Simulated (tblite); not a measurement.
# C3H13FGeN2O2Si2: the cost of one run

Programs: PySCF 2.14.0 with density-fitted response routines of our own, and tblite 0.8.0. All values are computed, except where a source is named. Atoms count from 0 throughout.

### Step 1. The molecule as given

24 atoms, charge 0, multiplicity 1; geometry from: UFF geometry.

Bonds of the start (Å): C0–C1 1.33, C0–H11 1.10, C0–H12 1.09, C1–H13 1.08, C1–Si2 1.87, C6–H17 1.11, C6–H18 1.10, C6–H19 1.10, Ge9–H21 1.55, Ge9–H22 1.54, Ge9–O10 1.79, N4–H16 1.04, N4–Si5 1.79, N8–Ge9 1.86, N8–H20 1.05, O10–H23 0.99, O3–H15 1.01, Si2–H14 1.46, Si2–N4 1.78, Si2–O3 1.71, Si5–C6 1.87, Si5–F7 1.69, Si5–N8 1.80.

### Step 2. GFN2-xTB relaxation, conformer 1

The job: settings as JSON, then the geometry in Å.

```
{"job": {"xc": "GFN2-xTB", "basis": "xTB", "kind": "relax"}, "charge": 0, "multiplicity": 1}
C     -4.316200     1.328800     0.733900
C     -3.403400     1.111200    -0.206800
Si    -1.685100     0.559500     0.266900
O     -0.964100     1.770900     1.241600
N     -0.726100     0.331000    -1.220000
Si     0.824800    -0.441600    -0.782000
C      1.786500    -0.799800    -2.347900
F      0.531500    -1.888700     0.030800
N      1.774900     0.671700     0.268400
Ge     3.145700    -0.288300     1.082200
O      2.464400    -1.441700     2.262200
H     -5.324400     1.645900     0.445200
H     -4.107100     1.203800     1.799700
H     -3.638800     1.239000    -1.248600
H     -1.788900    -0.694700     1.009400
H     -1.377400     1.640200     2.154500
H     -1.241100    -0.352000    -1.815800
H      2.724100    -1.342100    -2.096700
H      2.024900     0.153100    -2.853000
H      1.174200    -1.436500    -3.006200
H      2.212200     1.387600    -0.355400
H      4.087200     0.703900     1.817000
H      3.982900    -1.048000     0.029300
H      1.827300    -0.906300     2.798800
```

Run with:

```bash
> OMP_NUM_THREADS=1 python ens_run.py task.json out
```

One launch serves the whole session.

**Question.** How long does this first job take on 1 thread of AMD EPYC 7B13, shared host?

About 9.1 s.
